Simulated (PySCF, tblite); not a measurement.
# C₇H₁₁AsO: geometry, infrared bands and NMR shifts

Wanted: the infrared bands and NMR shifts of C₇H₁₁AsO (`C=C(C)C[As]1CC(=O)C1`), by calculation.

Programs: tblite 0.8.0 and PySCF 2.14.0, with density-fitted response routines of our own. Each step states its level of theory. These are calculated values for one molecule in the gas phase, unless marked as measured. Atoms count from 0, in the outputs and in this text.

## Step 1: The molecule as given

20 atoms, charge 0, multiplicity 1; geometry from: force field or distance geometry start.

Bonds of the start (Å): C0–C1 1.33, C1–C2 1.51, C1–C3 1.51, C3–As4 1.97, As4–C5 1.94, C5–C6 1.52, C6–O7 1.23, C6–C8 1.52, C8–As4 1.95, C0–H9 1.08, C0–H10 1.10, C2–H11 1.12, C2–H12 1.10, C2–H13 1.12, C3–H14 1.12, C3–H15 1.12, C5–H16 1.11, C5–H17 1.11, C8–H18 1.11, C8–H19 1.11.

## Step 2: Optimising the geometry with GFN2-xTB

Job settings and geometry (Å):

```
{"job": {"kind": "relax", "xc": "GFN2-xTB", "basis": "xTB"}, "charge": 0, "multiplicity": 1}
C     -2.510000    -1.181900    -0.093700
C     -1.508200    -0.620000     0.575400
C     -1.789600     0.351700     1.692300
C     -0.081900    -0.990600     0.243700
As     0.411200    -0.285700    -1.526000
C      1.048500     1.415000    -0.843000
C      2.521900     1.117800    -0.604200
O      3.475600     1.742900    -0.149200
C      2.325000    -0.284500    -1.159200
H     -2.336200    -1.896100    -0.883500
H     -3.551200    -0.925400     0.138300
H     -2.417600    -0.138400     2.474400
H     -0.871400     0.732500     2.169300
H     -2.351800     1.223400     1.276300
H      0.613400    -0.607100     1.028800
H      0.017600    -2.102900     0.249200
H      0.946500     2.217700    -1.600800
H      0.542900     1.700500     0.102300
H      2.603300    -1.053500    -0.411900
H      2.906900    -0.404700    -2.091800
```

The run is started by

```
$ OMP_NUM_THREADS=1 python probes_run.py task.json out
```

This one command runs all jobs of the session in turn.

**Question.** This job is followed by: GFN2-xTB harmonic vibrations, gas phase; GIAO PBE0/pcSseg-1 NMR shielding, non-relativistic, gas phase. What will the session give for the following? strongest single infrared mode (GFN2-xTB); zero-point energy (GFN2-xTB); ¹³C shifts against TMS (PBE0/pcSseg-1, means over atoms taken as alike); ¹H shifts against TMS (PBE0/pcSseg-1, means over atoms taken as alike); ⁷⁵As shifts against AsH3 (PBE0/pcSseg-1); ¹⁷O shifts against H2O (PBE0/pcSseg-1).

As calculated:

| quantity | value |
| --- | --- |
| strongest single infrared mode (GFN2-xTB) | 1765 cm⁻¹, 511 km/mol |
| zero-point energy (GFN2-xTB) | 98.8 kcal/mol |
| ¹³C shifts against TMS (PBE0/pcSseg-1, means over atoms taken as alike) | 184.5, 153.2, 118.9, 55.6, 33.8, 29.5 ppm |
| ¹H shifts against TMS (PBE0/pcSseg-1, means over atoms taken as alike) | 5.35, 5.33, 2.95, 2.14, 1.88 ppm |
| ⁷⁵As shifts against AsH3 (PBE0/pcSseg-1) | 413 ppm |
| ¹⁷O shifts against H2O (PBE0/pcSseg-1) | 515.9 ppm |

In words: The optimisation took 176 steps and gained 0.974 eV; among the close pairs (by a distance rule), As4–C5 changed most, from 1.940 to 2.004 Å. All 54 modes are real, so the xTB geometry is a minimum. The strongest single mode, at 1765 cm⁻¹, moves mainly C6 and O7. GFN2-xTB is a fitted tight-binding method: band positions and strengths are rough. Its intensities can rank the bands wrongly. C6 (ketone carbonyl carbon) lies farthest downfield among carbon, at 184.5 ppm; low-lying n→π* states of the double bond to the heteroatom give a large paramagnetic term (-247 ppm). At PBE0/pcSseg-1: Shielding is most anisotropic at O7 (span 840 ppm, paramagnetic term -581 ppm). Spin-orbit coupling is left out, which matters for shieldings and couplings at and beside the heavy atoms.

Wall-clock with 20 atoms in the input: PBE0/pcSseg-1 NMR shielding in PySCF, 1.7 min, on one thread of Arm Neoverse N1. The hosts were shared with other jobs, which can slow a run.
